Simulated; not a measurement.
# CdO2: a trial structure relaxed, part 2 of 4

Where does this trial cell of CdO2 go when cell and atoms are let free?

DFT PBE, scalar-relativistic, plane waves, PAW. The steps go on from the part before.

## 4. Rough relaxation on the coarse mesh

Input file input.yaml:

```yaml
crystal:
  lattice:
    - [-2.94872755, 2.94872755, 2.78781019]
    - [2.94872755, -2.94872755, 2.78781019]
    - [2.94872755, 2.94872755, -2.78781019]
  atoms:
    - { symbol: Cd, position: [0.75, 0.25, 0.5] }
    - { symbol: Cd, position: [0.0, 0.0, 0.0] }
    - { symbol: O, position: [0.875, 0.125, 0.75] }
    - { symbol: O, position: [0.375, 0.125, 0.25] }
    - { symbol: O, position: [0.875, 0.625, 0.75] }
    - { symbol: O, position: [0.875, 0.125, 0.25] }
basis:
  ecutwfc: 420
kpoints:
  mp_grid: { grid: [4, 4, 4] }
hamiltonian:
  xc: pbe
scf:
  occupations: { method: gaussian, width: 0.1 }
  lower_state_search: "off"
output:
  forces: true
  stress: true
  eigenvalues: true
relax:
  adjacent_minimum: "off"
  f_tol: 0.04
  max_steps: 70
  cell: { stress_tol: 0.4 }
```

The run is started by

```sh
dft run input.yaml --threads 1 --pin off --max-ram 2560MiB --backend cpu --events-out ev --progress --plain --runs-dir out
```

Output:

```text
Warning: RAYON_NUM_THREADS=1 ignored (pool sized by the plan → 1); use --threads N
Engine: dft, x86_64-unknown-linux-gnu
Pseudopotentials: kind: paw
Pseudopotential: Cd, paw, valence charge 20, recommended cutoff 420 eV (normal), Cd.paw
Pseudopotential: O, paw, valence charge 6, recommended cutoff 420 eV (normal), O.paw
Functional definition: PBE
  parameter kappa = 0.804
  parameter beta = 0.06672455060314922
  exchange = pbe_x(kappa = kappa, mu = beta*pi^2/3)
  correlation = pbe_c(beta = beta)
Crystal: 6 atoms, lattice volume = 96.960 Å³
Basis set: ecut = 420 eV, 1889 PW (Γ), exchange–correlation on 72×72×72 points (8 copies of the dense FFT grid, shifted against one another)
Bands: 39, of which v1, the nominal top of the filled ones, is band 32 counted from 1 (31 counted from 0)
Symmetry: 16 space group operations
Space group: I41/amd (ITA 141), of the structure as read, at distance tolerance 4.6e-5 Å
k-points: 13 of 64
Non-local potential: Cd, projectors of the file, l = 0: 3, l = 1: 2, l = 2: 2, l = 3: 1
Non-local potential: O, projectors of the file, l = 0: 2, l = 1: 2, l = 2: 1
PAW form: soft (Blöchl's): semilocal exchange-correlation on the pseudo side does not see the compensation charge
PAW one-centre angular grid: Cd, 590 points (default); XC on 64 Gauss nodes
PAW one-centre angular grid: O, 110 points (default); XC on 64 Gauss nodes
Initial density: superposition of atomic densities (neutral atoms: chi_scale 0, normalization atom), corrected by the library's trained network
Initial wavefunctions: pseudopotential atomic-orbital guess
Functional: x = pbe(κ = 0.804, μ = 0.2195149727645171), c = pbe(β = 0.06672455060314922)
SCF iter   1: F=—  HF=-18748.231149 eV  |F-HF|=—  |Δ(HF+E_count)|=         —  Δρ=1.97e-2  dr2=2.01e-1  ethr=1.77e-3  ⟨swp⟩=6.1  Hψ=2136  notcnv=0  defer=8
preconditioner: auto → LDOS  [insulator: Δε(μ)=0.154 eV  Ē_g=15.287 eV  σ=0.100 eV  W_gap=0.63  n_scr=18 (ndim 8)  ℏωp=26.1 eV  f_vac=0.372  D(μ)=2.60/eV (n_scr^D=16)  ε∞_Penn≈3.9  β→1.0]
SCF iter   2: F=—  HF=-18748.192801 eV  |F-HF|=—  |Δ(HF+E_count)|=   3.83e-2  Δρ=1.06e-2  dr2=5.83e-2  ethr=3.14e-4  ⟨swp⟩=2.0  Hψ=1096  notcnv=0  defer=22
SCF iter   3: F=—  HF=-18748.171496 eV  |F-HF|=—  |Δ(HF+E_count)|=   2.13e-2  Δρ=1.47e-3  dr2=1.53e-3  ethr=9.11e-5  ⟨swp⟩=2.0  Hψ=945  notcnv=0  defer=22
SCF iter   4: F=—  HF=-18748.171136 eV  |F-HF|=—  |Δ(HF+E_count)|=   3.61e-4  Δρ=1.47e-4  dr2=1.80e-5  ethr=2.40e-6  ⟨swp⟩=2.0  Hψ=744  notcnv=0  defer=22
SCF iter   5: F=—  HF=-18748.171150 eV  |F-HF|=—  |Δ(HF+E_count)|=   1.43e-5  Δρ=1.20e-5  dr2=5.93e-8  ethr=2.81e-8  ⟨swp⟩=2.0  Hψ=789  notcnv=0  defer=22
SCF iter   6: F=-18748.171150 eV  HF=-18748.171150 eV  |F-HF|=2.46e-9  |Δ(HF+E_count)|=   9.82e-8  Δρ=2.46e-6  dr2=3.20e-9  ethr=9.27e-11  ⟨swp⟩=7.3  Hψ=2077  notcnv=0
SCF 1 converged in 6 iterations: F = -18748.171150 eV  dr2 = 3.20e-9
relax step   1: F+E_penalty+E_count = -18748.17115002 eV  Δ(F+E_penalty+E_count) = +0.000e0 eV  max|allowed force component| = 1.665e-16 eV/Å  Δτ_max = 0.0000 Å  P = +118.021 GPa  Ω = 96.960 Å³  (6 SCF iters, dr2 threshold 1.00e-7 eV, accepted)
Crystal: 6 atoms, lattice volume = 108.892 Å³
Basis set: ecut = 420 eV, 2121 PW (Γ), exchange–correlation on 72×72×72 points (8 copies of the dense FFT grid, shifted against one another)
Initial density: handed on by an earlier stage of this run
Initial wavefunctions: those handed on with the density
iter 1 solved again at ethr=1.24e-3 eV; its pass at ethr=3.10e-3 eV (dr2=7.95e-1 eV) is discarded
SCF iter   1: F=—  HF=-18755.945704 eV  |F-HF|=—  |Δ(HF+E_count)|=         —  Δρ=2.98e-2  dr2=7.98e-1  ethr=1.24e-3  ⟨swp⟩=1.9  Hψ=2614  notcnv=0
preconditioner: auto → LDOS  [insulator: Δε(μ)=0.202 eV  Ē_g=14.243 eV  σ=0.100 eV  W_gap=0.84  n_scr=18 (ndim 8)  ℏωp=24.7 eV  f_vac=0.419  D(μ)=1.76/eV (n_scr^D=12)  ε∞_Penn≈4.0  β→1.0]
SCF iter   2: F=—  HF=-18755.784113 eV  |F-HF|=—  |Δ(HF+E_count)|=   1.62e-1  Δρ=1.80e-2  dr2=2.11e-1  ethr=1.24e-3  ⟨swp⟩=3.0  Hψ=992  notcnv=0
SCF iter   3: F=—  HF=-18755.719531 eV  |F-HF|=—  |Δ(HF+E_count)|=   6.46e-2  Δρ=4.31e-3  dr2=1.46e-2  ethr=3.29e-4  ⟨swp⟩=2.0  Hψ=992  notcnv=0  defer=22
SCF iter   4: F=—  HF=-18755.716762 eV  |F-HF|=—  |Δ(HF+E_count)|=   2.77e-3  Δρ=1.17e-3  dr2=1.27e-3  ethr=2.28e-5  ⟨swp⟩=2.9  Hψ=925  notcnv=0  defer=22
SCF iter   5: F=—  HF=-18755.716561 eV  |F-HF|=—  |Δ(HF+E_count)|=   2.00e-4  Δρ=1.03e-4  dr2=5.90e-6  ethr=1.98e-6  ⟨swp⟩=2.0  Hψ=746  notcnv=0  defer=22
SCF iter   6: F=—  HF=-18755.716585 eV  |F-HF|=—  |Δ(HF+E_count)|=   2.34e-5  Δρ=1.01e-5  dr2=5.36e-8  ethr=9.37e-10  ⟨swp⟩=10.7  Hψ=2339  notcnv=0
SCF iter   7: F=-18755.716585 eV  HF=-18755.716585 eV  |F-HF|=2.80e-10  |Δ(HF+E_count)|=   4.97e-8  Δρ=1.12e-6  dr2=7.04e-10  ethr=8.38e-11  ⟨swp⟩=2.8  Hψ=1600  notcnv=0
SCF 2 converged in 7 iterations: F = -18755.716585 eV  dr2 = 7.04e-10
relax step   2: F+E_penalty+E_count = -18755.71658487 eV  Δ(F+E_penalty+E_count) = -7.545e0 eV  max|allowed force component| = 5.320e-17 eV/Å  Δτ_max = 0.0000 Å  P = +69.514 GPa  Ω = 108.892 Å³  energy of the carried Pulay correction = -3.482e-2 eV  (7 SCF iters, dr2 threshold 6.00e-7 eV, accepted)
Crystal: 6 atoms, lattice volume = 121.461 Å³
Basis set: ecut = 420 eV, 2369 PW (Γ), exchange–correlation on 72×72×72 points (8 copies of the dense FFT grid, shifted against one another)
iter 1 solved again at ethr=9.44e-4 eV; its pass at ethr=3.10e-3 eV (dr2=6.04e-1 eV) is discarded
SCF iter   1: F=—  HF=-18760.479570 eV  |F-HF|=—  |Δ(HF+E_count)|=         —  Δρ=2.41e-2  dr2=6.07e-1  ethr=9.44e-4  ⟨swp⟩=2.0  Hψ=2559  notcnv=0
preconditioner: auto → LDOS  [insulator: Δε(μ)=0.181 eV  Ē_g=13.560 eV  σ=0.100 eV  W_gap=0.79  n_scr=34 (ndim 8)  ℏωp=23.3 eV  f_vac=0.433  D(μ)=1.95/eV (n_scr^D=12)  ε∞_Penn≈4.0  β→1.0]
SCF iter   2: F=—  HF=-18760.347632 eV  |F-HF|=—  |Δ(HF+E_count)|=   1.32e-1  Δρ=1.34e-2  dr2=1.19e-1  ethr=9.44e-4  ⟨swp⟩=3.1  Hψ=944  notcnv=0
SCF iter   3: F=—  HF=-18760.314218 eV  |F-HF|=—  |Δ(HF+E_count)|=   3.34e-2  Δρ=3.29e-3  dr2=9.60e-3  ethr=1.87e-4  ⟨swp⟩=2.0  Hψ=995  notcnv=0  defer=19
SCF iter   4: F=—  HF=-18760.312246 eV  |F-HF|=—  |Δ(HF+E_count)|=   1.97e-3  Δρ=9.08e-4  dr2=9.05e-4  ethr=1.50e-5  ⟨swp⟩=3.0  Hψ=892  notcnv=0  defer=19
SCF iter   5: F=—  HF=-18760.312063 eV  |F-HF|=—  |Δ(HF+E_count)|=   1.84e-4  Δρ=9.06e-5  dr2=4.94e-6  ethr=1.41e-6  ⟨swp⟩=2.0  Hψ=745  notcnv=0  defer=19
SCF iter   6: F=—  HF=-18760.312109 eV  |F-HF|=—  |Δ(HF+E_count)|=   4.64e-5  Δρ=8.37e-6  dr2=3.65e-8  ethr=9.37e-10  ⟨swp⟩=9.8  Hψ=2297  notcnv=0
SCF iter   7: F=-18760.312109 eV  HF=-18760.312109 eV  |F-HF|=7.71e-10  |Δ(HF+E_count)|=   4.02e-8  Δρ=1.12e-6  dr2=6.36e-10  ethr=5.71e-11  ⟨swp⟩=2.8  Hψ=1602  notcnv=0
SCF 3 converged in 7 iterations: F = -18760.312109 eV  dr2 = 6.36e-10
relax step   3: F+E_penalty+E_count = -18760.31210922 eV  Δ(F+E_penalty+E_count) = -4.596e0 eV  max|allowed force component| = 7.401e-17 eV/Å  Δτ_max = 0.0000 Å  P = +37.843 GPa  Ω = 121.461 Å³  energy of the carried Pulay correction = -6.737e-2 eV  (7 SCF iters, dr2 threshold 6.00e-7 eV, accepted)
[... from here on, the SCF cycles and remarks between the steps are left out ...]
relax step   4: F+E_penalty+E_count = -18762.75602853 eV  Δ(F+E_penalty+E_count) = -2.444e0 eV  max|allowed force component| = 2.313e-17 eV/Å  Δτ_max = 0.0000 Å  P = +16.478 GPa  Ω = 134.469 Å³  energy of the carried Pulay correction = -9.733e-2 eV  (7 SCF iters, dr2 threshold 6.00e-7 eV, accepted)
relax step   5: F+E_penalty+E_count = -18763.57021075 eV  Δ(F+E_penalty+E_count) = -8.142e-1 eV  max|allowed force component| = 5.204e-17 eV/Å  Δτ_max = 0.0000 Å  P = +2.695 GPa  Ω = 143.966 Å³  energy of the carried Pulay correction = -1.169e-1 eV  (7 SCF iters, dr2 threshold 6.00e-7 eV, accepted)
relax step   6: F+E_penalty+E_count = -18763.61008724 eV  Δ(F+E_penalty+E_count) = -3.988e-2 eV  max|allowed force component| = 2.197e-17 eV/Å  Δτ_max = 0.0000 Å  P = -0.071 GPa  Ω = 144.304 Å³  energy of the carried Pulay correction = -1.173e-1 eV  (7 SCF iters, dr2 threshold 6.00e-7 eV, accepted)
relax step   7: F+E_penalty+E_count = -18765.03223877 eV  Δ(F+E_penalty+E_count) = -1.422e0 eV  max|allowed force component| = 2.660e-17 eV/Å  Δτ_max = 0.0000 Å  P = +10.262 GPa  Ω = 144.304 Å³  stress off target by 1.34e1 GPa  SCF on the basis re-selected at this cell (its energy is not comparable with the rows above)  (8 SCF iters)
relax step   8: F+E_penalty+E_count = -18765.60609809 eV  Δ(F+E_penalty+E_count) = -5.739e-1 eV  max|allowed force component| = 1.735e-17 eV/Å  Δτ_max = 0.0000 Å  P = +4.057 GPa  Ω = 157.529 Å³  energy of the carried Pulay correction = -4.333e-2 eV  (8 SCF iters, dr2 threshold 6.00e-7 eV, accepted)
relax step   9: F+E_penalty+E_count = -18765.74190252 eV  Δ(F+E_penalty+E_count) = -1.358e-1 eV  max|allowed force component| = 3.585e-17 eV/Å  Δτ_max = 0.0000 Å  P = +0.756 GPa  Ω = 165.126 Å³  energy of the carried Pulay correction = -8.084e-2 eV  (8 SCF iters, dr2 threshold 6.00e-7 eV, accepted)
relax step  10: F+E_penalty+E_count = -18765.75827177 eV  Δ(F+E_penalty+E_count) = -1.637e-2 eV  max|allowed force component| = 4.163e-17 eV/Å  Δτ_max = 0.0000 Å  P = -0.069 GPa  Ω = 165.107 Å³  energy of the carried Pulay correction = -8.053e-2 eV  (7 SCF iters, dr2 threshold 6.00e-7 eV, accepted)
relax step  11: F+E_penalty+E_count = -18765.77157034 eV  Δ(F+E_penalty+E_count) = -1.330e-2 eV  max|allowed force component| = 2.949e-17 eV/Å  Δτ_max = 0.0000 Å  P = -0.195 GPa  Ω = 163.232 Å³  energy of the carried Pulay correction = -7.079e-2 eV  (9 SCF iters, accepted)
relax step  12: F+E_penalty+E_count = -18765.78719088 eV  Δ(F+E_penalty+E_count) = -1.562e-2 eV  max|allowed force component| = 2.776e-17 eV/Å  Δτ_max = 0.0000 Å  P = -0.152 GPa  Ω = 160.634 Å³  energy of the carried Pulay correction = -5.719e-2 eV  (8 SCF iters, accepted)
relax step  13: F+E_penalty+E_count = -18765.80439255 eV  Δ(F+E_penalty+E_count) = -1.720e-2 eV  max|allowed force component| = 2.949e-17 eV/Å  Δτ_max = 0.0000 Å  P = -0.127 GPa  Ω = 157.462 Å³  energy of the carried Pulay correction = -4.212e-2 eV  (8 SCF iters, accepted)
relax step  14: F+E_penalty+E_count = -18765.90157345 eV  Δ(F+E_penalty+E_count) = -9.718e-2 eV  max|allowed force component| = 6.939e-18 eV/Å  Δτ_max = 0.0000 Å  P = +0.321 GPa  Ω = 157.462 Å³  stress off target by 6.86e-1 GPa  SCF on the basis re-selected at this cell (its energy is not comparable with the rows above)  (8 SCF iters)
relax step  15: F+E_penalty+E_count = -18765.94087762 eV  Δ(F+E_penalty+E_count) = -3.930e-2 eV  max|allowed force component| = 3.123e-17 eV/Å  Δτ_max = 0.0000 Å  P = +0.011 GPa  Ω = 151.842 Å³  energy of the carried Pulay correction = +1.129e-2 eV  (7 SCF iters, dr2 threshold 6.00e-7 eV, accepted)
relax step  16: F+E_penalty+E_count = -18765.97342390 eV  Δ(F+E_penalty+E_count) = -3.255e-2 eV  max|allowed force component| = 2.833e-17 eV/Å  Δτ_max = 0.0000 Å  P = -0.235 GPa  Ω = 145.504 Å³  energy of the carried Pulay correction = +2.068e-2 eV  (7 SCF iters, dr2 threshold 4.28e-7 eV, accepted)
relax step  17: F+E_penalty+E_count = -18766.00345570 eV  Δ(F+E_penalty+E_count) = -3.003e-2 eV  max|allowed force component| = 1.388e-17 eV/Å  Δτ_max = 0.0000 Å  P = -0.253 GPa  Ω = 138.289 Å³  energy of the carried Pulay correction = +2.808e-2 eV  (7 SCF iters, dr2 threshold 5.21e-7 eV, accepted)
relax step  18: F+E_penalty+E_count = -18766.02897055 eV  Δ(F+E_penalty+E_count) = -2.551e-2 eV  max|allowed force component| = 1.388e-17 eV/Å  Δτ_max = 0.0000 Å  P = -0.117 GPa  Ω = 130.639 Å³  energy of the carried Pulay correction = +3.327e-2 eV  (7 SCF iters, dr2 threshold 4.86e-7 eV, accepted)
Basis set: ecut = 420 eV, 2515 PW (Γ), exchange–correlation on 80×80×80 points (8 copies of the dense FFT grid, shifted against one another)
iter 1 solved again at ethr=3.65e-7 eV; its pass at ethr=3.10e-3 eV (dr2=2.34e-4 eV) is discarded
SCF iter   1: F=—  HF=-18766.017895 eV  |F-HF|=—  |Δ(HF+E_count)|=         —  Δρ=4.59e-4  dr2=3.26e-5  ethr=3.65e-7  ⟨swp⟩=3.0  Hψ=3096  notcnv=0
preconditioner: auto → LDOS  [metal: Δε(μ)=0.010 eV  Ē_g=11.723 eV  σ=0.100 eV  W_gap=0.06  n_scr=36 (ndim 8)  ℏωp=22.5 eV  f_vac=0.356  D(μ)=16.70/eV (n_scr^D=246)  β→1.0]
SCF iter   2: F=—  HF=-18766.018336 eV  |F-HF|=—  |Δ(HF+E_count)|=   4.41e-4  Δρ=1.21e-4  dr2=1.03e-5  ethr=5.10e-8  ⟨swp⟩=2.0  Hψ=905  notcnv=0
SCF iter   3: F=—  HF=-18766.018340 eV  |F-HF|=—  |Δ(HF+E_count)|=   3.82e-6  Δρ=6.11e-5  dr2=1.90e-6  ethr=1.61e-8  ⟨swp⟩=2.9  Hψ=1061  notcnv=0
SCF iter   4: F=—  HF=-18766.018347 eV  |F-HF|=—  |Δ(HF+E_count)|=   6.97e-6  Δρ=5.37e-5  dr2=1.68e-6  ethr=2.98e-9  ⟨swp⟩=2.0  Hψ=826  notcnv=0
SCF iter   5: F=—  HF=-18766.018347 eV  |F-HF|=—  |Δ(HF+E_count)|=   1.77e-7  Δρ=1.52e-5  dr2=3.38e-7  ethr=2.63e-9  ⟨swp⟩=1.0  Hψ=507  notcnv=0
SCF iter   6: F=—  HF=-18766.018347 eV  |F-HF|=—  |Δ(HF+E_count)|=   4.07e-8  Δρ=5.11e-6  dr2=3.64e-8  ethr=5.29e-10  ⟨swp⟩=2.0  Hψ=759  notcnv=0
SCF iter   7: F=-18766.018347 eV  HF=-18766.018347 eV  |F-HF|=2.91e-11  |Δ(HF+E_count)|=   3.75e-9  Δρ=1.03e-6  dr2=1.45e-9  ethr=6.00e-12  ⟨swp⟩=3.0  Hψ=1867  notcnv=0
SCF 19 converged in 7 iterations: F = -18766.018347 eV  dr2 = 1.45e-9
relax step  19: F+E_penalty+E_count = -18766.01834674 eV  Δ(F+E_penalty+E_count) = +1.062e-2 eV  max|allowed force component| = 1.388e-17 eV/Å  Δτ_max = 0.0000 Å  P = +0.052 GPa  Ω = 130.639 Å³  stress off target by 3.76e-1 GPa  SCF on the basis re-selected at this cell (its energy is not comparable with the rows above)  (7 SCF iters)
basis re-selected at this cell: Δ(F+E_penalty+E_count) = +1.062e-2 eV, ΔP = +0.170 GPa vs the last step (what re-selecting the basis moved, of the pressure what is left beyond the Pulay correction that the steps carried, after the strain that the cell walked since its last selection, with what the two solves' SCF thresholds leave and, on support functions, any second-order correction that the steps lacked; it is no measure of the basis error at this ecutwfc). The dense FFT grid was sized anew with the basis: this SCF ran on 40×40×40 points, the steps before it on 45×45×45, so part of this shift can come from that change (see relax.cell in the input reference). This SCF's stress stands 3.76e-1 GPa from its target on what of the cell is left free (relax.cell.stress_tol is 4.00e-1 GPa) and its largest allowed force component is 1.39e-17 eV/Å (relax.f_tol is 4.00e-2 eV/Å): within both
SCF converged after 7 iterations
Free energy (F): -18766.018347 eV
Harris-Foulkes:  -18766.018347 eV  (|F-HF|=2.91e-11)
Internal energy: -18765.934800 eV  (E = F + TS)
E sigma→0 (E₀):  -18765.976574 eV
Entropy (-TS):   -0.083546 eV (-13.924 meV/atom)
Fermi energy:    1.611055 eV
--- Per-component energies (eV) ---
  E_band       = -1325.475450
  E_kinetic    = 1687.926345
  E_local      = -10843.188709  (includes V_loc(G=0)·N_el)
  E_nonlocal   = 263.225230
  E_hartree    = 4793.897042
  E_xc         = -639.568330
  E_vxc        = -807.420478  (∫ρ·V_xc dr)
  E_paw        = -8792.784212  (= ΣΔE_a)
  E_vpaw       = -1213.825700  (= ΣTr[D̂ρ^β])
  E_aug_tail   = 0.009386  (compensation charges beyond the density's cutoff)
  E_ewald      = -5235.451552
  E_smearing   = -0.083546  (= −TS)
  E_closure    = -0.000000  (closes the sum)
  Σ components = -18766.018347   (vs F -18766.018347, Δ=0.00e0)
--- Forces (eV/Å), atoms counted from 1 ---
  atom   1  Cd    -0.00000000    -0.00000000     0.00000000
  atom   2  Cd     0.00000000    -0.00000000    -0.00000000
  atom   3  O      0.00000000     0.00000000    -0.00000000
  atom   4  O      0.00000000     0.00000000    -0.00000000
  atom   5  O      0.00000000    -0.00000000     0.00000000
  atom   6  O      0.00000000    -0.00000000     0.00000000
  max |Σ_I F_I| component: 2.43e-17 eV/Å
--- Stress (GPa, compression-positive) ---
        0.266377       0.000000       0.000000
        0.000000       0.266377       0.000000
       -0.000000       0.000000      -0.375599
  P = ⅓ Tr σ = 0.0524 GPa (0.524 kbar)
--- Band table (eV; the first three rows and the last of 13) ---
  k-point 0: bands = ["-99.0699", "-99.0699", "-60.1476", "-60.1476", "-60.1472", "-60.1472", "-60.0938", "-60.0938", "-14.8878", "-14.4651", "-14.3065", "-14.3065", "-6.4759", "-5.6286", "-5.3014", "-5.2768", "-5.2768", "-4.8312", "-4.7161", "-4.6756", "-4.6756", "-3.8270", "-2.5819", "-0.8681", "-0.8681", "0.6694", "0.9077", "1.4164", "1.4164", "1.4438", "1.6207", "1.6207", "1.8846", "3.2713", "4.9132", "9.7433", "10.5251", "10.5251", "10.7378"]
  k-point 1: bands = ["-99.0699", "-99.0699", "-60.1475", "-60.1475", "-60.1473", "-60.1473", "-60.0938", "-60.0938", "-14.8096", "-14.4436", "-14.3994", "-14.3315", "-6.2667", "-5.5151", "-5.3465", "-5.2622", "-5.2353", "-4.9014", "-4.7744", "-4.7448", "-4.6902", "-4.2594", "-2.3276", "-1.0921", "-0.1775", "0.7861", "0.9057", "1.2108", "1.4221", "1.4435", "1.5137", "1.5855", "1.7212", "2.7926", "5.5839", "8.5146", "10.9777", "11.0478", "11.2943"]
  k-point 2: bands = ["-99.0699", "-99.0699", "-60.1474", "-60.1474", "-60.1474", "-60.1474", "-60.0938", "-60.0938", "-14.6118", "-14.6118", "-14.3892", "-14.3892", "-5.7441", "-5.7441", "-5.3120", "-5.3120", "-5.0740", "-5.0740", "-4.8308", "-4.8308", "-4.6548", "-4.6548", "-1.7061", "-1.7061", "0.9565", "0.9565", "0.9591", "0.9591", "1.1808", "1.1808", "1.4595", "1.4595", "1.9615", "1.9615", "6.9629", "6.9629", "11.5895", "11.5895", "11.6560"]
  k-point 12: bands = ["-99.0699", "-99.0699", "-60.1476", "-60.1476", "-60.1472", "-60.1472", "-60.0938", "-60.0938", "-14.6686", "-14.6686", "-14.3201", "-14.3201", "-6.0953", "-6.0953", "-5.2709", "-5.2709", "-5.0491", "-5.0491", "-4.7028", "-4.7028", "-4.5930", "-4.5930", "-0.4909", "-0.4909", "-0.1649", "-0.1649", "0.7750", "0.7750", "1.2963", "1.2963", "1.5018", "1.5018", "1.6147", "1.6147", "7.8199", "7.8199", "9.8389", "9.8389", "11.7446"]
--- Relaxed structure (16 steps of the walk, 16 accepted, 3 SCFs on fresh bases) ---
  F+E_penalty+E_count = -18766.01834674 eV   max|allowed force component| = 1.388e-17 eV/Å   (the final SCF, on the basis selected at the relaxed cell)
  cell:  # Å, volume = 130.6386 Å³
    - [-3.9444063234505498, 3.944406323450549, 2.0991736460049006]
    - [3.9444063234505498, -3.944406323450549, 2.0991736460049006]
    - [3.9444063234505498, 3.944406323450549, -2.0991736460049006]
  atoms:
    - { symbol: Cd, position: [0.7499999999999999, 0.25, 0.5] }
    - { symbol: Cd, position: [9.209567177333546e-34, 1.860764048760783e-33, 6.9635240869112e-35] }
    - { symbol: O, position: [0.8749999999999998, 0.12499999999999999, 0.7499999999999998] }
    - { symbol: O, position: [0.37499999999999994, 0.125, 0.25] }
    - { symbol: O, position: [0.8749999999999998, 0.6249999999999999, 0.7499999999999999] }
    - { symbol: O, position: [0.8749999999999999, 0.12500000000000003, 0.25] }
```

It took 2.4 min on 1 thread of AMD EPYC (Zen 3), shared host; peak memory 0.47 GiB.

The steps of the relaxation:

```csv
step,E - E(step 1) (eV/cell),largest force component (eV/Å),pressure (GPa),volume (Å³)
1,0.0000,0.0000,118.02,96.96
2,-7.5454,0.0000,69.51,108.89
3,-12.1410,0.0000,37.84,121.46
4,-14.5849,0.0000,16.48,134.47
5,-15.3991,0.0000,2.70,143.97
6,-15.4389,0.0000,-0.07,144.30
7,-16.8611,0.0000,10.26,144.30
8,-17.4349,0.0000,4.06,157.53
9,-17.5708,0.0000,0.76,165.13
10,-17.5871,0.0000,-0.07,165.11
11,-17.6004,0.0000,-0.19,163.23
12,-17.6160,0.0000,-0.15,160.63
13,-17.6332,0.0000,-0.13,157.46
14,-17.7304,0.0000,0.32,157.46
15,-17.7697,0.0000,0.01,151.84
16,-17.8023,0.0000,-0.24,145.50
17,-17.8323,0.0000,-0.25,138.29
18,-17.8578,0.0000,-0.12,130.64
19,-17.8472,0.0000,0.05,130.64
```

Step 1 is the start. Steps 7, 14, 19 each repeat the geometry before them on a plane-wave basis chosen anew, so the energy can jump there without any move.

Lengths and angles in the start's conventional setting:

|  | before | after | change |
| --- | --- | --- | --- |
| a (Å) | 5.897 | 7.889 | +33.8 % |
| b (Å) | 5.897 | 7.889 | +33.8 % |
| c (Å) | 5.576 | 4.198 | -24.7 % |
| volume (Å³/atom) | 16.16 | 21.77 | +34.7 % |
| shortest distance (Å) | 1.631 | 2.041 | +25.1 % |
| space group (0.01 Å) | I4_1/amd | I4_1/amd | same |

The run keeps the 16 symmetry operations of the start, so it could not have lowered the symmetry.

(Continued in part 3 of 4.)
